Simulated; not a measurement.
**CoO: magnetic order and moments**

Aim, for CoO: find which magnetic order is lowest.

Method: DFT PBE, scalar-relativistic, plane waves, PAW for the base; runs at other levels say so in their headings and inputs.

### Step 1. Starting point

The structure is cubic, space group F-43m (No. 216). The conventional cell has a = 4.500 Å, b = 4.500 Å, c = 4.500 Å, α = 90.00°, β = 90.00°, γ = 90.00°. Co (site symmetry -43m) is surrounded by 4 O at 1.95 Å. Around O (site symmetry -43m) lie 4 Co at 1.95 Å.

Coordinates:

```xyz
2
Lattice="0.0000 2.2500 2.2500 2.2500 0.0000 2.2500 2.2500 2.2500 0.0000" Properties=species:S:1:pos:R:3 pbc="T T T"
Co    0.0000    0.0000    0.0000
O     1.1250    1.1250    1.1250
```

This cell was relaxed beforehand with the same method: volume 11.39 Å³/atom, gap on the mesh none (metal), site moments up to 2.2 μB.


### Step 2. Magnetic start with U = 3 eV: ferromagnetic

Contents of input.yaml:

```yaml
crystal:
  lattice:
    - [0.0, 2.2499728228, 2.2499728228]
    - [2.2499728228, 0.0, 2.2499728228]
    - [2.2499728228, 2.2499728228, 0.0]
  atoms:
    - { symbol: Co, position: [0.0, 0.0, 0.0], spin: 3.0 }
    - { symbol: O, position: [0.25, 0.25, 0.25] }
basis:
  ecutwfc: 420
kpoints:
  mp_grid: { grid: [16, 16, 16] }
hamiltonian:
  xc: pbe
  hubbard: { sites: [{ species: Co, l: d, u_eff: 3.0 }] }
scf:
  occupations: { method: gaussian, width: 0.05 }
output:
  forces: true
  stress: true
  eigenvalues: true
  populations: true
magnetization:
  spin_polarized: true
```

Run with:

```bash
> dft run input.yaml --threads 1 --pin off --max-ram 2560MiB --backend cpu --events-out ev --progress --plain --runs-dir out
```

What it wrote:

```text
Warning: RAYON_NUM_THREADS=1 ignored (pool sized by the plan → 1); use --threads N
Co: projections on atomic orbitals take those of the free atom [Ne] 3s2 3p6 3d7 4s2, of charge +0.00 (hamiltonian.pseudopotentials.projection_atoms); the dataset's partial waves leave at most 1.4e-6 of an orbital's norm unspanned inside its sphere
O: projections on atomic orbitals take those of the free atom [He] 2s2 2p4, of charge +0.00 (hamiltonian.pseudopotentials.projection_atoms); the dataset's partial waves leave at most 1.9e-8 of an orbital's norm unspanned inside its sphere
Engine: dft, aarch64-unknown-linux-gnu
Pseudopotentials: kind: paw
Pseudopotential: Co, paw, valence charge 17, recommended cutoff 420 eV (normal), Co.paw
Pseudopotential: O, paw, valence charge 6, recommended cutoff 420 eV (normal), O.paw
Functional definition: PBE
  parameter kappa = 0.804
  parameter beta = 0.06672455060314922
  exchange = pbe_x(kappa = kappa, mu = beta*pi^2/3)
  correlation = pbe_c(beta = beta)
Crystal: 2 atoms, lattice volume = 22.780 Å³
Basis set: ecut = 420 eV, 459 PW (Γ), exchange–correlation on 48×48×48 points (8 copies of the dense FFT grid, shifted against one another)
Bands: 17, of which v1, the nominal top of the filled ones, is band 12 counted from 1 (11 counted from 0)
Symmetry: 24 space group operations
Space group: F-43m (ITA 216), of the structure as read, at distance tolerance 2.8e-5 Å
Magnetic group: BNS 216.74 (UNI 1576), of the structure as read, at distance tolerance 2.8e-5 Å
k-points: 145 of 4096 (time reversal used)
Non-local potential: Co, projectors of the file, l = 0: 3, l = 1: 2, l = 2: 3, l = 3: 1
Non-local potential: O, projectors of the file, l = 0: 2, l = 1: 2, l = 2: 1
PAW form: soft (Blöchl's): semilocal exchange-correlation on the pseudo side does not see the compensation charge
PAW one-centre angular grid: Co, 590 points (default); XC on 64 Gauss nodes
PAW one-centre angular grid: O, 110 points (default); XC on 64 Gauss nodes
Initial density: superposition of atomic densities (chi_scale 0.1, normalization cell, long waves kept (reshape's long-wave potential 0.00 eV rms))
Starting moments: Σ|m| = 3 μB on 1 of 2 sites
Initial wavefunctions: pseudopotential atomic-orbital guess
Functional: x = pbe(κ = 0.804, μ = 0.2195149727645171), c = pbe(β = 0.06672455060314922)
SCF iter   1: F=—  HF=-5692.089777 eV  |F-HF|=—  |Δ(HF+E_count)|=         —  Δρ=2.64e-1 (↑6.75e-2 ↓2.64e-1)  dr2=1.86e1  dr2_m=2.31e0  M=2.022 μB ∫|m|=2.022 μB  β_m=0.30  ethr=3.10e-3  ⟨swp⟩=5.6  Hψ=22290  notcnv=0
preconditioner: auto → none  [metal: Δε(μ)=0.008 eV  Ē_g=14.293 eV  σ=0.050 eV  W_gap=0.09  n_scr=8 (ndim 8)  ℏωp=30.1 eV  f_vac=0.000  D(μ)=1.85/eV (n_scr^D=14)  sad-step TF]
SCF iter   2: F=—  HF=-5690.574985 eV  |F-HF|=—  |Δ(HF+E_count)|=    1.51e0  Δρ=6.79e-2 (↑4.88e-2 ↓6.79e-2)  dr2=8.77e-1  dr2_m=3.41e-1  M=3.000 μB ∫|m|=3.000 μB  β_m=1.00  ethr=3.10e-3  ⟨swp⟩=3.0  Hψ=13049  notcnv=0  defer=354
SCF iter   3: F=—  HF=-5690.560625 eV  |F-HF|=—  |Δ(HF+E_count)|=   1.44e-2  Δρ=2.79e-2 (↑2.51e-2 ↓2.79e-2)  dr2=2.02e-1  dr2_m=1.56e-2  M=2.997 μB ∫|m|=2.999 μB  β_m=0.30  ethr=3.10e-3  ⟨swp⟩=3.0  Hψ=11299  notcnv=0  defer=311
SCF iter   4: F=—  HF=-5690.825710 eV  |F-HF|=—  |Δ(HF+E_count)|=   2.65e-1  Δρ=2.01e-2 (↑9.48e-3 ↓2.01e-2)  dr2=3.58e-2  dr2_m=1.86e-2  M=2.964 μB ∫|m|=2.965 μB  β_m=0.30  ethr=8.77e-4  ⟨swp⟩=2.4  Hψ=8041  notcnv=0  defer=311
Mixer restart at iter 4: flushing history
spin-set hold released at iteration 4 (site moments contracting): the magnetisation degrees of freedom join the quasi-Newton model from the next iteration; the mixer history was flushed
SCF iter   5: F=—  HF=-5691.055315 eV  |F-HF|=—  |Δ(HF+E_count)|=   2.30e-1  Δρ=2.04e-2 (↑7.81e-3 ↓2.04e-2)  dr2=3.95e-2  dr2_m=1.76e-2  M=2.989 μB ∫|m|=2.991 μB  β_m=0.65  ethr=1.56e-4  ⟨swp⟩=2.3  Hψ=8270  notcnv=0  defer=334
SCF iter   6: F=—  HF=-5691.387718 eV  |F-HF|=—  |Δ(HF+E_count)|=   3.32e-1  Δρ=1.26e-2 (↑4.47e-3 ↓1.26e-2)  dr2=9.92e-3  dr2_m=8.46e-3  M=3.000 μB ∫|m|=3.003 μB  β_m=0.82  ethr=1.56e-4  ⟨swp⟩=2.3  Hψ=9519  notcnv=0  defer=334
SCF iter   7: F=—  HF=-5691.506398 eV  |F-HF|=—  |Δ(HF+E_count)|=   1.19e-1  Δρ=1.18e-2 (↑8.49e-3 ↓1.18e-2)  dr2=4.50e-2  dr2_m=3.63e-3  M=3.000 μB ∫|m|=3.004 μB  β_m=0.67  ethr=4.31e-5  ⟨swp⟩=2.3  Hψ=10855  notcnv=0  defer=334
SCF iter   8: F=—  HF=-5691.509195 eV  |F-HF|=—  |Δ(HF+E_count)|=   2.80e-3  Δρ=3.74e-3 (↑1.48e-3 ↓3.74e-3)  dr2=2.42e-3  dr2_m=8.88e-4  M=3.000 μB ∫|m|=3.004 μB  β_m=0.64  ethr=4.31e-5  ⟨swp⟩=2.2  Hψ=10228  notcnv=0  defer=338
SCF iter   9: F=—  HF=-5691.509083 eV  |F-HF|=—  |Δ(HF+E_count)|=   1.13e-4  Δρ=1.89e-3 (↑3.88e-4 ↓1.89e-3)  dr2=4.32e-4  dr2_m=2.41e-4  M=3.000 μB ∫|m|=3.004 μB  β_m=0.80  ethr=1.05e-5  ⟨swp⟩=2.4  Hψ=7524  notcnv=0  defer=338
SCF iter  10: F=—  HF=-5691.509590 eV  |F-HF|=—  |Δ(HF+E_count)|=   5.08e-4  Δρ=1.49e-4 (↑1.49e-4 ↓9.01e-5)  dr2=4.16e-6  dr2_m=1.54e-6  M=3.000 μB ∫|m|=3.003 μB  β_m=0.88  ethr=1.88e-6  ⟨swp⟩=2.2  Hψ=6872  notcnv=0  defer=338
SCF iter  11: F=-5691.509592 eV  HF=-5691.509592 eV  |F-HF|=1.63e-8  |Δ(HF+E_count)|=   2.01e-6  Δρ=1.78e-5 (↑6.41e-6 ↓1.78e-5)  dr2=1.66e-8  dr2_m=2.83e-8  M=3.000 μB ∫|m|=3.003 μB  ethr=4.35e-10  ⟨swp⟩=6.5  Hψ=27464  notcnv=0
SCF 1 converged in 11 iterations: F = -5691.509592 eV  dr2 = 1.66e-8
Symmetry: 4 space group operations
k-points: 554 of 4096 (time reversal used)
Initial density: read from a saved state, or passed on in memory by an earlier SCF of this step, an earlier step, the calling program or the single point that the run made first
Starting moments: Σ|m| = 3 μB on 1 of 2 sites; this step starts from the density that it was given
Initial wavefunctions: those read from a saved state, or passed on in memory by an earlier step or the calling program
iter 1 solved again at ethr=7.23e-11 eV; its pass at ethr=4.35e-6 eV (dr2=1.66e-8 eV) is discarded
SCF iter   1: F=—  HF=-5691.509592 eV  |F-HF|=—  |Δ(HF+E_count)|=         —  Δρ=1.78e-5 (↑6.41e-6 ↓1.78e-5)  dr2=1.66e-8  dr2_m=2.83e-8  M=3.000 μB ∫|m|=3.003 μB  ethr=7.23e-11  ⟨swp⟩=1.0  Hψ=113382  notcnv=0
preconditioner: auto → none  [insulator: Δε(μ)=0.322 eV  Ē_g=14.143 eV  σ=0.050 eV  W_gap=1.00  n_scr=8 (ndim 8)  ℏωp=30.1 eV  f_vac=0.041  D(μ)=0.00/eV (n_scr^D=0)  ε∞_Penn≈5.5]
SCF iter   2: F=—  HF=-5691.506175 eV  |F-HF|=—  |Δ(HF+E_count)|=   3.42e-3  Δρ=1.26e-3 (↑4.63e-4 ↓1.26e-3)  dr2=2.85e-4  dr2_m=4.78e-5  M=3.000 μB ∫|m|=3.004 μB  ethr=4.35e-6  ⟨swp⟩=1.0  Hψ=98019  notcnv=0
SCF iter   3: F=—  HF=-5691.509591 eV  |F-HF|=—  |Δ(HF+E_count)|=   3.42e-3  Δρ=4.73e-5 (↑2.38e-5 ↓4.73e-5)  dr2=6.87e-7  dr2_m=5.20e-8  M=3.000 μB ∫|m|=3.003 μB  ethr=3.70e-6  ⟨swp⟩=1.0  Hψ=42463  notcnv=0
SCF iter   4: F=-5691.509592 eV  HF=-5691.509592 eV  |F-HF|=3.64e-11  |Δ(HF+E_count)|=   1.21e-6  Δρ=7.82e-7 (↑5.33e-7 ↓7.82e-7)  dr2=4.98e-11  dr2_m=6.70e-11  M=3.000 μB ∫|m|=3.003 μB  ethr=4.35e-10  ⟨swp⟩=1.0  Hψ=42104  notcnv=0
SCF 2 converged in 4 iterations: F = -5691.509592 eV  dr2 = 4.98e-11
an SCF along what the orbitals of the run's state read of its open shells (or to have them read: on a GPU, or by another smearing), with 20 of the crystal's symmetry operations given up (554 k-points in place of 145), reached no lower state that the run goes on to. This is no proof of a minimum
SCF converged after 11 iterations
Magnetization: 3.0000 μB (13.0000 up, 10.0000 down)
Absolute magnetization: 3.0019 μB (∫|ρ↑−ρ↓|, with the PAW one-centre terms)
Spin contamination: 0.0039 ħ² per cell (⟨S²⟩ above its minimum at these occupations)
Per-site moments (μB) at R_I (Å): [(2.4239724127620783, 0.8037701192273707), (0.22865650874381283, 0.8037701192273707)]
Free energy (F): -5691.509592 eV
Harris-Foulkes:  -5691.509592 eV  (|F-HF|=1.63e-8)
Internal energy: -5691.509592 eV  (E = F + TS)
E sigma→0 (E₀):  -5691.509592 eV
Fermi energy:    11.063885 eV
--- Per-component energies (eV) ---
  E_band       = -374.481362
  E_kinetic    = 619.838464
  E_local      = -3872.217771  (includes V_loc(G=0)·N_el)
  E_nonlocal   = 513.952062
  E_hartree    = 1598.583755
  E_xc         = -229.116560
  E_vxc        = -294.389957  (∫ρ·V_xc dr)
  E_hubbard    = 0.600201  (on-site DFT+U / exact-exchange correction)
  E_vhub       = -9.780339  (the Hubbard potential's part of the band-sum identity)
  E_paw        = -1677.305443  (= ΣΔE_a)
  E_vpaw       = -529.046045  (= ΣTr[D̂ρ^β])
  E_aug_tail   = 0.002698  (compensation charges beyond the density's cutoff)
  E_ewald      = -2645.846997
  E_smearing   = -0.000000  (= −TS)
  E_closure    = -0.000000  (closes the sum)
  Σ components = -5691.509592   (vs F -5691.509592, Δ=0.00e0)
--- Forces (eV/Å), atoms counted from 1 ---
  atom   1  Co     0.00000000    -0.00000000    -0.00000000
  atom   2  O     -0.00000000    -0.00000000     0.00000000
  max |Σ_I F_I| component: 1.27e-17 eV/Å
--- Stress (GPa, compression-positive) ---
       13.786124       0.000000      -0.000000
        0.000000      13.786124       0.000000
       -0.000000       0.000000      13.786124
  P = ⅓ Tr σ = 13.7861 GPa (137.861 kbar)
--- Band table (eV; the first three rows and the last of 290) ---
  k-point 0 ↑: bands = ["-85.5782", "-48.8563", "-48.8563", "-48.8563", "-8.5073", "4.1685", "4.1685", "4.1685", "7.4878", "7.4878", "10.8984", "10.8984", "10.8984", "11.2202", "25.2271", "25.2271", "25.2271"]
  k-point 1 ↑: bands = ["-85.5781", "-48.8571", "-48.8564", "-48.8564", "-8.4841", "4.1362", "4.1884", "4.1884", "7.4772", "7.4772", "10.5641", "10.8717", "10.8717", "11.6028", "24.8026", "25.2635", "25.2635"]
  k-point 2 ↑: bands = ["-85.5780", "-48.8595", "-48.8568", "-48.8568", "-8.4180", "4.0564", "4.2445", "4.2445", "7.4500", "7.4500", "10.0828", "10.7931", "10.7931", "12.2141", "23.7902", "25.3379", "25.3379"]
  k-point 144 ↓: bands = ["-82.4283", "-45.7948", "-45.7905", "-45.7853", "-7.1398", "5.1749", "5.9250", "6.8796", "9.5874", "10.0042", "11.5808", "13.4606", "13.4641", "19.4813", "21.9635", "22.2299", "23.1018"]
Occupation matrices written to <dir>
--- Löwdin populations: 2 sites ---
  site symbol       q [e]    m [muB]
     0     Co     15.8388     2.6110
     1      O      7.0227     0.3505
  spilling = 0.006025 (of n_electrons = 23.000000)
```

It took 1.7 min on 1 thread of Arm Neoverse V1, shared host; peak memory 1.5 GiB.

This run gives -2845.7548 eV/atom at zero smearing, pressure 13.79 GPa and a gap of 0.32 eV on the mesh. Site moments in spheres: Co +2.42, O +0.23 μB; cell moment 3.00 μB.

(Part 1 of 4 ends here.)
